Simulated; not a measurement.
**CH3NO (formaldoxime), step by step**

Aim: a series of 181 runs (revPBE0/aug-cc-pVDZ, U-revPBE0/aug-cc-pVDZ, PBE/cc-pVDZ, UPBE/cc-pVDZ, r2SCAN/aug-cc-pVDZ, U-r2SCAN/aug-cc-pVDZ, B3LYP/pc-0, UB3LYP/pc-0, and more) of CH3NO and its partners. 

Program for the calculation: unnamed code.

### 1 The system as given

The species is CH3NO (6 atoms), meant as a singlet with charge 0. SMILES: `C=NO`. The shape is that of a PBE0-D4/def2-TZVP optimisation. This is one conformer, not always the lowest.

Bond lengths: C1–N2 1.263 Å, N2–O3 1.378 Å, C1–H4 1.083 Å, C1–H5 1.089 Å, O3–H6 0.961 Å. Angles: C1–N2–O3 112.0°, N2–C1–H4 116.5°, N2–C1–H5 122.7°, N2–O3–H6 103.2°, H4–C1–H5 120.7°.

### 2 The energy at revPBE0/aug-cc-pVDZ (xc a 0) (run 1)

Contents of in.yaml:

```yaml
crystal:
  periodic: [false, false, false]
  atoms:
    - {symbol: C, position_ang: [-0.641460, 0.275060, -0.529500]}
    - {symbol: "N", position_ang: [-0.060370, -0.588400, 0.185960]}
    - {symbol: O, position_ang: [1.092090, -0.094130, 0.757850]}
    - {symbol: H, position_ang: [-1.557810, -0.036720, -1.015390]}
    - {symbol: H, position_ang: [-0.256650, 1.285210, -0.662960]}
    - {symbol: H, position_ang: [1.424190, -0.841030, 1.264030]}
basis:
  gaussian: {orbitals: aug-cc-pVDZ}
hamiltonian: {xc: {name: revPBE0, parameters: {a: 0}}}
```

Launch:

```bash
dft run in.yaml --threads 1 --pin off --max-ram 3480MiB --events-out events.jsonl --progress --plain --runs-dir runs
```

The program printed:

```text
Warning: RAYON_NUM_THREADS=1 ignored (pool sized by the plan → 1); use --threads N
Functional definition: revPBE0
  name "revPBE0"
  parameter a = 0.25
  parameter kappa = 1.245
  parameter beta = 0.06672455060314922
  exchange = (1 - a)*pbe_x(kappa = kappa, mu = beta*pi^2/3) + a*exact_x
  correlation = pbe_c(beta = beta)
  with a = 0 from the input
825 factors; their error is unknown
mean field evaluation 1: about -4614.5174 eV, gradient 5.1e1 eV
mean field evaluation 2: about -4607.2485 eV, gradient 7.6e1 eV
mean field evaluation 4: about -4620.3249 eV, gradient 9.6e0 eV
mean field evaluation 8: about -4620.5070 eV, gradient 2.5e-1 eV
mean field -4620.50715687 eV, -169.8005061226 hartree, gradient 2.7e-5 eV, S^2 0.000000; 0 other end points of the search recorded, 0 dependent functions left out
reference -4620.50723049 eV, -169.8005088284 hartree; 12, 12 occupied and 84, 84 virtual orbitals, 825 factors
Total energy: -4620.50723049 eV, -169.8005088284 hartree
```

Run time: 1.8 s. Hardware: 1 thread of Arm Neoverse V1, shared host; peak memory 0.1 GiB.

### 3 The C atom: the energy at U-revPBE0/aug-cc-pVDZ (xc a 0) (run 2)

Contents of in.yaml:

```yaml
crystal:
  periodic: [false, false, false]
  atoms:
    - {symbol: C, position_ang: [0.000000, 0.000000, 0.000000]}
basis:
  gaussian: {orbitals: aug-cc-pVDZ}
magnetization: {spin_polarized: true, initial_magnetization: 2}
hamiltonian: {xc: {name: revPBE0, parameters: {a: 0}}}
```

Run the same way, it converges to -37.84106 Eh (log not shown).

Runs 3 to 71 aren't shown in full; the table further down has their settings and results.

### 4 The N atom: a single-point energy at U-r2SCAN/aug-cc-pVDZ (run 72)

Contents of molecule.yaml:

```yaml
basis:
  gaussian:
    orbitals: aug-cc-pVDZ
    final_grid: {core_spheres: 3, valence_spheres: 3, degree: 7}
crystal:
  periodic: [false, false, false]
  atoms:
    - {symbol: N, position_ang: [0.000000, 0.000000, 0.000000]}
magnetization:
  spin_polarized: true
  initial_magnetization: 3
hamiltonian:
  xc: r2scan
```

Run the same way, it converges to -54.57073 Eh (log not shown).

Runs 73 to 180 aren't shown in full; the table further down has their settings and results.

### 5 The O atom: a single-point energy at U-r2SCAN0/cc-pVDZ (xc a 1) (run 181)

Contents of in.yaml:

```yaml
crystal:
  periodic: [false, false, false]
  atoms:
    - {symbol: O, position_ang: [0.000000, 0.000000, 0.000000]}
basis:
  gaussian: {orbitals: cc-pVDZ}
magnetization: {spin_polarized: true, initial_magnetization: 2}
hamiltonian: {xc: {name: r2SCAN0, parameters: {a: 1}}}
```

Run the same way, it converges to -75.02899 Eh (log not shown).

### 6 All runs side by side

| run | level | integration grid | xc a | partner | energy (Eh) | wall time |
| --- | --- | --- | --- | --- | --- | --- |
| 1 | revPBE0/aug-cc-pVDZ (xc a 0) | – | 0 | base | -169.800509 | 1.8 s |
| 2 | U-revPBE0/aug-cc-pVDZ (xc a 0) | – | 0 | atoms | -37.841056 | 0.55 s |
| 3 | U-revPBE0/aug-cc-pVDZ (xc a 0) | – | 0 | atoms | -0.503794 | 0.09 s |
| 4 | U-revPBE0/aug-cc-pVDZ (xc a 0) | – | 0 | atoms | -54.578524 | 0.18 s |
| 5 | U-revPBE0/aug-cc-pVDZ (xc a 0) | – | 0 | atoms | -75.053029 | 0.31 s |
| 6 | revPBE0/aug-cc-pVDZ (xc a 0.1) | – | 0.1 | base | -169.784592 | 2 s |
| 7 | U-revPBE0/aug-cc-pVDZ (xc a 0.1) | – | 0.1 | atoms | -37.839887 | 0.29 s |
| 8 | U-revPBE0/aug-cc-pVDZ (xc a 0.1) | – | 0.1 | atoms | -0.503899 | 0.1 s |
| 9 | U-revPBE0/aug-cc-pVDZ (xc a 0.1) | – | 0.1 | atoms | -54.577662 | 0.21 s |
| 10 | U-revPBE0/aug-cc-pVDZ (xc a 0.1) | – | 0.1 | atoms | -75.050399 | 0.18 s |
| 11 | revPBE0/aug-cc-pVDZ (xc a 0.2) | – | 0.2 | base | -169.769409 | 1.8 s |
| 12 | U-revPBE0/aug-cc-pVDZ (xc a 0.2) | – | 0.2 | atoms | -37.838794 | 0.18 s |
| 13 | U-revPBE0/aug-cc-pVDZ (xc a 0.2) | – | 0.2 | atoms | -0.504017 | 0.08 s |
| 14 | U-revPBE0/aug-cc-pVDZ (xc a 0.2) | – | 0.2 | atoms | -54.576887 | 0.16 s |
| 15 | U-revPBE0/aug-cc-pVDZ (xc a 0.2) | – | 0.2 | atoms | -75.047899 | 0.18 s |
| 16 | revPBE0/aug-cc-pVDZ (xc a 0.3) | – | 0.3 | base | -169.754930 | 1.6 s |
| 17 | U-revPBE0/aug-cc-pVDZ (xc a 0.3) | – | 0.3 | atoms | -37.837772 | 0.18 s |
| 18 | U-revPBE0/aug-cc-pVDZ (xc a 0.3) | – | 0.3 | atoms | -0.504147 | 0.1 s |
| 19 | U-revPBE0/aug-cc-pVDZ (xc a 0.3) | – | 0.3 | atoms | -54.576190 | 0.17 s |
| 20 | U-revPBE0/aug-cc-pVDZ (xc a 0.3) | – | 0.3 | atoms | -75.045521 | 0.19 s |
| 21 | revPBE0/aug-cc-pVDZ (xc a 0.4) | – | 0.4 | base | -169.741129 | 1.9 s |
| 22 | U-revPBE0/aug-cc-pVDZ (xc a 0.4) | – | 0.4 | atoms | -37.836818 | 0.18 s |
| 23 | U-revPBE0/aug-cc-pVDZ (xc a 0.4) | – | 0.4 | atoms | -0.504288 | 0.1 s |
| 24 | U-revPBE0/aug-cc-pVDZ (xc a 0.4) | – | 0.4 | atoms | -54.575574 | 0.2 s |
| 25 | U-revPBE0/aug-cc-pVDZ (xc a 0.4) | – | 0.4 | atoms | -75.043260 | 0.21 s |
| 26 | revPBE0/aug-cc-pVDZ (xc a 0.5) | – | 0.5 | base | -169.727975 | 1.9 s |
| 27 | U-revPBE0/aug-cc-pVDZ (xc a 0.5) | – | 0.5 | atoms | -37.835926 | 0.19 s |
| 28 | U-revPBE0/aug-cc-pVDZ (xc a 0.5) | – | 0.5 | atoms | -0.504439 | 0.09 s |
| 29 | U-revPBE0/aug-cc-pVDZ (xc a 0.5) | – | 0.5 | atoms | -54.575023 | 0.18 s |
| 30 | U-revPBE0/aug-cc-pVDZ (xc a 0.5) | – | 0.5 | atoms | -75.041112 | 0.18 s |
| 31 | revPBE0/aug-cc-pVDZ (xc a 0.6) | – | 0.6 | base | -169.715439 | 1.8 s |
| 32 | U-revPBE0/aug-cc-pVDZ (xc a 0.6) | – | 0.6 | atoms | -37.835095 | 0.18 s |
| 33 | U-revPBE0/aug-cc-pVDZ (xc a 0.6) | – | 0.6 | atoms | -0.504599 | 0.08 s |
| 34 | U-revPBE0/aug-cc-pVDZ (xc a 0.6) | – | 0.6 | atoms | -54.574538 | 0.16 s |
| 35 | U-revPBE0/aug-cc-pVDZ (xc a 0.6) | – | 0.6 | atoms | -75.039063 | 0.19 s |
| 36 | revPBE0/aug-cc-pVDZ (xc a 0.8) | – | 0.8 | base | -169.692143 | 1.7 s |
| 37 | U-revPBE0/aug-cc-pVDZ (xc a 0.8) | – | 0.8 | atoms | -37.833599 | 0.18 s |
| 38 | U-revPBE0/aug-cc-pVDZ (xc a 0.8) | – | 0.8 | atoms | -0.504943 | 0.1 s |
| 39 | U-revPBE0/aug-cc-pVDZ (xc a 0.8) | – | 0.8 | atoms | -54.573749 | 0.19 s |
| 40 | U-revPBE0/aug-cc-pVDZ (xc a 0.8) | – | 0.8 | atoms | -75.035260 | 0.18 s |
| 41 | revPBE0/aug-cc-pVDZ (xc a 1) | – | 1 | base | -169.671061 | 1.9 s |
| 42 | U-revPBE0/aug-cc-pVDZ (xc a 1) | – | 1 | atoms | -37.832309 | 0.18 s |
| 43 | U-revPBE0/aug-cc-pVDZ (xc a 1) | – | 1 | atoms | -0.505317 | 0.08 s |
| 44 | U-revPBE0/aug-cc-pVDZ (xc a 1) | – | 1 | atoms | -54.573177 | 0.18 s |
| 45 | U-revPBE0/aug-cc-pVDZ (xc a 1) | – | 1 | atoms | -75.031808 | 0.18 s |
| 46 | PBE/cc-pVDZ | 2,2,5 | – | base | -169.710180 | 0.39 s |
| 47 | UPBE/cc-pVDZ | 2,2,5 | – | cation | -169.340761 | 1.8 s |
| 48 | PBE/cc-pVDZ | 3,3,7 | – | base | -169.626981 | 0.38 s |
| 49 | UPBE/cc-pVDZ | 3,3,7 | – | cation | -169.252709 | 2.5 s |
| 50 | PBE/cc-pVDZ | 4,3,11 | – | base | -169.631841 | 0.45 s |
| 51 | UPBE/cc-pVDZ | 4,3,11 | – | cation | -169.257965 | 2.1 s |
| 52 | PBE/cc-pVDZ | 5,4,17 | – | base | -169.631749 | 0.39 s |
| 53 | UPBE/cc-pVDZ | 5,4,17 | – | cation | -169.258038 | 2.1 s |
| 54 | PBE/cc-pVDZ | 6,5,23 | – | base | -169.631721 | 0.43 s |
| 55 | UPBE/cc-pVDZ | 6,5,23 | – | cation | -169.258013 | 2.3 s |
| 56 | PBE/cc-pVDZ | 8,7,29 | – | base | -169.631694 | 0.51 s |
| 57 | UPBE/cc-pVDZ | 8,7,29 | – | cation | -169.257981 | 2.6 s |
| 58 | PBE/cc-pVDZ | 12,10,35 | – | base | -169.631699 | 0.75 s |
| 59 | UPBE/cc-pVDZ | 12,10,35 | – | cation | -169.257986 | 3.6 s |
| 60 | PBE/cc-pVDZ | 16,14,47 | – | base | -169.631698 | 1.1 s |
| 61 | UPBE/cc-pVDZ | 16,14,47 | – | cation | -169.257985 | 5.4 s |
| 62 | PBE/cc-pVDZ | 24,20,59 | – | base | -169.631698 | 2.1 s |
| 63 | UPBE/cc-pVDZ | 24,20,59 | – | cation | -169.257985 | 9.6 s |
| 64 | r2SCAN/aug-cc-pVDZ | 2,2,5 | – | base | -169.845880 | 1.5 s |
| 65 | U-r2SCAN/aug-cc-pVDZ | 2,2,5 | – | atoms | -37.840963 | 0.51 s |
| 66 | U-r2SCAN/aug-cc-pVDZ | 2,2,5 | – | atoms | -0.498775 | 0.3 s |
| 67 | U-r2SCAN/aug-cc-pVDZ | 2,2,5 | – | atoms | -54.572595 | 0.36 s |
| 68 | U-r2SCAN/aug-cc-pVDZ | 2,2,5 | – | atoms | -75.031966 | 0.39 s |
| 69 | r2SCAN/aug-cc-pVDZ | 3,3,7 | – | base | -169.751017 | 1.4 s |
| 70 | U-r2SCAN/aug-cc-pVDZ | 3,3,7 | – | atoms | -37.828549 | 0.47 s |
| 71 | U-r2SCAN/aug-cc-pVDZ | 3,3,7 | – | atoms | -0.499512 | 0.29 s |
| 72 | U-r2SCAN/aug-cc-pVDZ | 3,3,7 | – | atoms | -54.570727 | 0.34 s |
| 73 | U-r2SCAN/aug-cc-pVDZ | 3,3,7 | – | atoms | -75.043270 | 0.36 s |
| 74 | r2SCAN/aug-cc-pVDZ | 4,3,11 | – | base | -169.752386 | 1.5 s |
| 75 | U-r2SCAN/aug-cc-pVDZ | 4,3,11 | – | atoms | -37.826623 | 0.49 s |
| 76 | U-r2SCAN/aug-cc-pVDZ | 4,3,11 | – | atoms | -0.499434 | 0.29 s |
| 77 | U-r2SCAN/aug-cc-pVDZ | 4,3,11 | – | atoms | -54.569125 | 0.37 s |
| 78 | U-r2SCAN/aug-cc-pVDZ | 4,3,11 | – | atoms | -75.037775 | 0.38 s |
| 79 | r2SCAN/aug-cc-pVDZ | 5,4,17 | – | base | -169.751175 | 1.5 s |
| 80 | U-r2SCAN/aug-cc-pVDZ | 5,4,17 | – | atoms | -37.828045 | 0.47 s |
| 81 | U-r2SCAN/aug-cc-pVDZ | 5,4,17 | – | atoms | -0.499471 | 0.33 s |
| 82 | U-r2SCAN/aug-cc-pVDZ | 5,4,17 | – | atoms | -54.571305 | 0.36 s |
| 83 | U-r2SCAN/aug-cc-pVDZ | 5,4,17 | – | atoms | -75.039828 | 0.35 s |
| 84 | r2SCAN/aug-cc-pVDZ | 6,5,23 | – | base | -169.750894 | 1.5 s |
| 85 | U-r2SCAN/aug-cc-pVDZ | 6,5,23 | – | atoms | -37.828094 | 0.49 s |
| 86 | U-r2SCAN/aug-cc-pVDZ | 6,5,23 | – | atoms | -0.499470 | 0.3 s |
| 87 | U-r2SCAN/aug-cc-pVDZ | 6,5,23 | – | atoms | -54.571271 | 0.39 s |
| 88 | U-r2SCAN/aug-cc-pVDZ | 6,5,23 | – | atoms | -75.039159 | 0.38 s |
| 89 | r2SCAN/aug-cc-pVDZ | 8,7,29 | – | base | -169.750060 | 1.7 s |
| 90 | U-r2SCAN/aug-cc-pVDZ | 8,7,29 | – | atoms | -37.827852 | 0.53 s |
| 91 | U-r2SCAN/aug-cc-pVDZ | 8,7,29 | – | atoms | -0.499471 | 0.32 s |
| 92 | U-r2SCAN/aug-cc-pVDZ | 8,7,29 | – | atoms | -54.571292 | 0.41 s |
| 93 | U-r2SCAN/aug-cc-pVDZ | 8,7,29 | – | atoms | -75.039223 | 0.39 s |
| 94 | r2SCAN/aug-cc-pVDZ | 12,10,35 | – | base | -169.750186 | 2 s |
| 95 | U-r2SCAN/aug-cc-pVDZ | 12,10,35 | – | atoms | -37.827849 | 0.59 s |
| 96 | U-r2SCAN/aug-cc-pVDZ | 12,10,35 | – | atoms | -0.499471 | 0.32 s |
| 97 | U-r2SCAN/aug-cc-pVDZ | 12,10,35 | – | atoms | -54.571199 | 0.46 s |
| 98 | U-r2SCAN/aug-cc-pVDZ | 12,10,35 | – | atoms | -75.039264 | 0.43 s |
| 99 | r2SCAN/aug-cc-pVDZ | 16,14,47 | – | base | -169.750200 | 2.9 s |
| 100 | U-r2SCAN/aug-cc-pVDZ | 16,14,47 | – | atoms | -37.827844 | 0.8 s |
| 101 | U-r2SCAN/aug-cc-pVDZ | 16,14,47 | – | atoms | -0.499471 | 0.37 s |
| 102 | U-r2SCAN/aug-cc-pVDZ | 16,14,47 | – | atoms | -54.571189 | 0.57 s |
| 103 | U-r2SCAN/aug-cc-pVDZ | 16,14,47 | – | atoms | -75.039268 | 0.55 s |
| 104 | r2SCAN/aug-cc-pVDZ | 24,20,59 | – | base | -169.750203 | 4.8 s |
| 105 | U-r2SCAN/aug-cc-pVDZ | 24,20,59 | – | atoms | -37.827841 | 1.2 s |
| 106 | U-r2SCAN/aug-cc-pVDZ | 24,20,59 | – | atoms | -0.499471 | 0.43 s |
| 107 | U-r2SCAN/aug-cc-pVDZ | 24,20,59 | – | atoms | -54.571177 | 0.77 s |
| 108 | U-r2SCAN/aug-cc-pVDZ | 24,20,59 | – | atoms | -75.039268 | 0.83 s |
| 109 | B3LYP/pc-0 | – | – | base | -169.300340 | 0.55 s |
| 110 | UB3LYP/pc-0 | – | – | atoms | -37.745964 | 0.14 s |
| 111 | UB3LYP/pc-0 | – | – | atoms | -0.498973 | 0.08 s |
| 112 | UB3LYP/pc-0 | – | – | atoms | -54.425598 | 0.12 s |
| 113 | UB3LYP/pc-0 | – | – | atoms | -74.825679 | 0.16 s |
| 114 | B3LYP/pc-1 | – | – | base | -169.787388 | 0.92 s |
| 115 | UB3LYP/pc-1 | – | – | atoms | -37.842641 | 0.15 s |
| 116 | UB3LYP/pc-1 | – | – | atoms | -0.501560 | 0.1 s |
| 117 | UB3LYP/pc-1 | – | – | atoms | -54.576861 | 0.16 s |
| 118 | UB3LYP/pc-1 | – | – | atoms | -75.052472 | 0.16 s |
| 119 | B3LYP/pc-2 | – | – | base | -169.895056 | 2 s |
| 120 | UB3LYP/pc-2 | – | – | atoms | -37.860261 | 0.2 s |
| 121 | UB3LYP/pc-2 | – | – | atoms | -0.502373 | 0.1 s |
| 122 | UB3LYP/pc-2 | – | – | atoms | -54.604842 | 0.18 s |
| 123 | UB3LYP/pc-2 | – | – | atoms | -75.097346 | 0.22 s |
| 124 | B3LYP/pc-3 | – | – | base | -169.903952 | 6.9 s |
| 125 | UB3LYP/pc-3 | – | – | atoms | -37.861665 | 0.36 s |
| 126 | UB3LYP/pc-3 | – | – | atoms | -0.502441 | 0.12 s |
| 127 | UB3LYP/pc-3 | – | – | atoms | -54.606937 | 0.34 s |
| 128 | UB3LYP/pc-3 | – | – | atoms | -75.100743 | 0.37 s |
| 129 | MP2/x2c-SV(P)all (sfX2C) | – | – | base | -169.256983 | 0.3 s |
| 130 | UMP2/x2c-SV(P)all (sfX2C) | – | – | triplet | -169.080723 | 0.77 s |
| 131 | MP2/x2c-SVPall (sfX2C) | – | – | base | -169.293560 | 0.36 s |
| 132 | UMP2/x2c-SVPall (sfX2C) | – | – | triplet | -169.117584 | 1.1 s |
| 133 | MP2/x2c-TZVPall (sfX2C) | – | – | base | -169.610304 | 1.2 s |
| 134 | UMP2/x2c-TZVPall (sfX2C) | – | – | triplet | -169.434074 | 2.6 s |
| 135 | MP2/x2c-TZVPPall (sfX2C) | – | – | base | -169.621210 | 1.7 s |
| 136 | UMP2/x2c-TZVPPall (sfX2C) | – | – | triplet | -169.444943 | 4.2 s |
| 137 | r2SCAN0/cc-pVDZ (xc a 0) | – | 0 | base | -169.732372 | 1.7 s |
| 138 | U-r2SCAN0/cc-pVDZ (xc a 0) | – | 0 | atoms | -37.826273 | 0.61 s |
| 139 | U-r2SCAN0/cc-pVDZ (xc a 0) | – | 0 | atoms | -0.499208 | 0.32 s |
| 140 | U-r2SCAN0/cc-pVDZ (xc a 0) | – | 0 | atoms | -54.567839 | 0.51 s |
| 141 | U-r2SCAN0/cc-pVDZ (xc a 0) | – | 0 | atoms | -75.032251 | 0.57 s |
| 142 | r2SCAN0/cc-pVDZ (xc a 0.1) | – | 0.1 | base | -169.721030 | 1.9 s |
| 143 | U-r2SCAN0/cc-pVDZ (xc a 0.1) | – | 0.1 | atoms | -37.826898 | 0.51 s |
| 144 | U-r2SCAN0/cc-pVDZ (xc a 0.1) | – | 0.1 | atoms | -0.499215 | 0.34 s |
| 145 | U-r2SCAN0/cc-pVDZ (xc a 0.1) | – | 0.1 | atoms | -54.568313 | 0.49 s |
| 146 | U-r2SCAN0/cc-pVDZ (xc a 0.1) | – | 0.1 | atoms | -75.031878 | 0.51 s |
| 147 | r2SCAN0/cc-pVDZ (xc a 0.2) | – | 0.2 | base | -169.710086 | 2 s |
| 148 | U-r2SCAN0/cc-pVDZ (xc a 0.2) | – | 0.2 | atoms | -37.827534 | 0.49 s |
| 149 | U-r2SCAN0/cc-pVDZ (xc a 0.2) | – | 0.2 | atoms | -0.499222 | 0.32 s |
| 150 | U-r2SCAN0/cc-pVDZ (xc a 0.2) | – | 0.2 | atoms | -54.568795 | 0.49 s |
| 151 | U-r2SCAN0/cc-pVDZ (xc a 0.2) | – | 0.2 | atoms | -75.031517 | 0.49 s |
| 152 | r2SCAN0/cc-pVDZ (xc a 0.3) | – | 0.3 | base | -169.699527 | 1.9 s |
| 153 | U-r2SCAN0/cc-pVDZ (xc a 0.3) | – | 0.3 | atoms | -37.828181 | 0.51 s |
| 154 | U-r2SCAN0/cc-pVDZ (xc a 0.3) | – | 0.3 | atoms | -0.499229 | 0.32 s |
| 155 | U-r2SCAN0/cc-pVDZ (xc a 0.3) | – | 0.3 | atoms | -54.569285 | 0.51 s |
| 156 | U-r2SCAN0/cc-pVDZ (xc a 0.3) | – | 0.3 | atoms | -75.031166 | 0.49 s |
| 157 | r2SCAN0/cc-pVDZ (xc a 0.4) | – | 0.4 | base | -169.689335 | 1.9 s |
| 158 | U-r2SCAN0/cc-pVDZ (xc a 0.4) | – | 0.4 | atoms | -37.828839 | 0.49 s |
| 159 | U-r2SCAN0/cc-pVDZ (xc a 0.4) | – | 0.4 | atoms | -0.499236 | 0.32 s |
| 160 | U-r2SCAN0/cc-pVDZ (xc a 0.4) | – | 0.4 | atoms | -54.569784 | 0.47 s |
| 161 | U-r2SCAN0/cc-pVDZ (xc a 0.4) | – | 0.4 | atoms | -75.030825 | 0.51 s |
| 162 | r2SCAN0/cc-pVDZ (xc a 0.5) | – | 0.5 | base | -169.679494 | 1.8 s |
| 163 | U-r2SCAN0/cc-pVDZ (xc a 0.5) | – | 0.5 | atoms | -37.829507 | 0.49 s |
| 164 | U-r2SCAN0/cc-pVDZ (xc a 0.5) | – | 0.5 | atoms | -0.499243 | 0.32 s |
| 165 | U-r2SCAN0/cc-pVDZ (xc a 0.5) | – | 0.5 | atoms | -54.570291 | 0.48 s |
| 166 | U-r2SCAN0/cc-pVDZ (xc a 0.5) | – | 0.5 | atoms | -75.030494 | 0.49 s |
| 167 | r2SCAN0/cc-pVDZ (xc a 0.6) | – | 0.6 | base | -169.669983 | 1.8 s |
| 168 | U-r2SCAN0/cc-pVDZ (xc a 0.6) | – | 0.6 | atoms | -37.830187 | 0.47 s |
| 169 | U-r2SCAN0/cc-pVDZ (xc a 0.6) | – | 0.6 | atoms | -0.499250 | 0.33 s |
| 170 | U-r2SCAN0/cc-pVDZ (xc a 0.6) | – | 0.6 | atoms | -54.570807 | 0.47 s |
| 171 | U-r2SCAN0/cc-pVDZ (xc a 0.6) | – | 0.6 | atoms | -75.030174 | 0.46 s |
| 172 | r2SCAN0/cc-pVDZ (xc a 0.8) | – | 0.8 | base | -169.651914 | 1.8 s |
| 173 | U-r2SCAN0/cc-pVDZ (xc a 0.8) | – | 0.8 | atoms | -37.831576 | 0.49 s |
| 174 | U-r2SCAN0/cc-pVDZ (xc a 0.8) | – | 0.8 | atoms | -0.499264 | 0.32 s |
| 175 | U-r2SCAN0/cc-pVDZ (xc a 0.8) | – | 0.8 | atoms | -54.571861 | 0.45 s |
| 176 | U-r2SCAN0/cc-pVDZ (xc a 0.8) | – | 0.8 | atoms | -75.029562 | 0.49 s |
| 177 | r2SCAN0/cc-pVDZ (xc a 1) | – | 1 | base | -169.635036 | 1.9 s |
| 178 | U-r2SCAN0/cc-pVDZ (xc a 1) | – | 1 | atoms | -37.833006 | 0.47 s |
| 179 | U-r2SCAN0/cc-pVDZ (xc a 1) | – | 1 | atoms | -0.499278 | 0.3 s |
| 180 | U-r2SCAN0/cc-pVDZ (xc a 1) | – | 1 | atoms | -54.572946 | 0.45 s |
| 181 | U-r2SCAN0/cc-pVDZ (xc a 1) | – | 1 | atoms | -75.028989 | 0.47 s |

Convergence of the total energy of singlet CH3NO with the basis set, against the last point:

| basis set | from the last (mEh) | wall time |
| --- | --- | --- |
| pc-0 | +603.613 | 0.55 s |
| pc-1 | +116.564 | 0.92 s |
| pc-2 | +8.897 | 2 s |
| pc-3 | +0.000 | 6.9 s |

Convergence of the electronic atomisation energy of singlet CH3NO with the basis set, against the last point:

| basis set | from the last (eV) | wall time |
| --- | --- | --- |
| pc-0 | -0.5743 | 1.1 s |
| pc-1 | -0.4504 | 1.5 s |
| pc-2 | -0.0489 | 2.7 s |
| pc-3 | +0.0000 | 8.1 s |

### 7 Outcome

```
                                                                                         quantity         value
                                                                    O atom, run 181: total energy  -75.02899 Eh
                                                                            O atom, run 181: ⟨S²⟩         2.003
                                      electronic atomisation energy, revPBE0/aug-cc-pVDZ (run 11)     21.600 eV
                                      electronic atomisation energy, revPBE0/aug-cc-pVDZ (run 26)     20.751 eV
                                                        electronic atomisation energy, B3LYP/pc-0     21.937 eV
                                         electronic atomisation energy, r2SCAN0/cc-pVDZ (run 137)     21.997 eV
                                         electronic atomisation energy, r2SCAN0/cc-pVDZ (run 162)     20.449 eV
                                         electronic atomisation energy, r2SCAN0/cc-pVDZ (run 167)     20.165 eV
vertical ionisation energy (to the doublet cation), PBE/cc-pVDZ (run 50, integration grid 4,3,11)     10.174 eV
vertical ionisation energy (to the doublet cation), PBE/cc-pVDZ (run 56, integration grid 8,7,29)     10.169 eV
```

In words: For the total energy of singlet CH3NO to stay within 10 mEh of the last point, pc-2 is the first point of the series from which all later ones do (2 s against 6.9 s). For the electronic atomisation energy of singlet CH3NO to stay within 0.1 eV of the last point, pc-2 is the first point of the series from which all later ones do (2.7 s against 8.1 s). Totals of different functionals can't be ranked against each other. In runs 129, 131, 133, 135 the log says that unrestricted orbitals would lower the reference, so the values rest on an unstable closed-shell determinant (other closed-shell runs at this shape may share the fault). All runs together took 2.6 min, the longest 9.6 s.
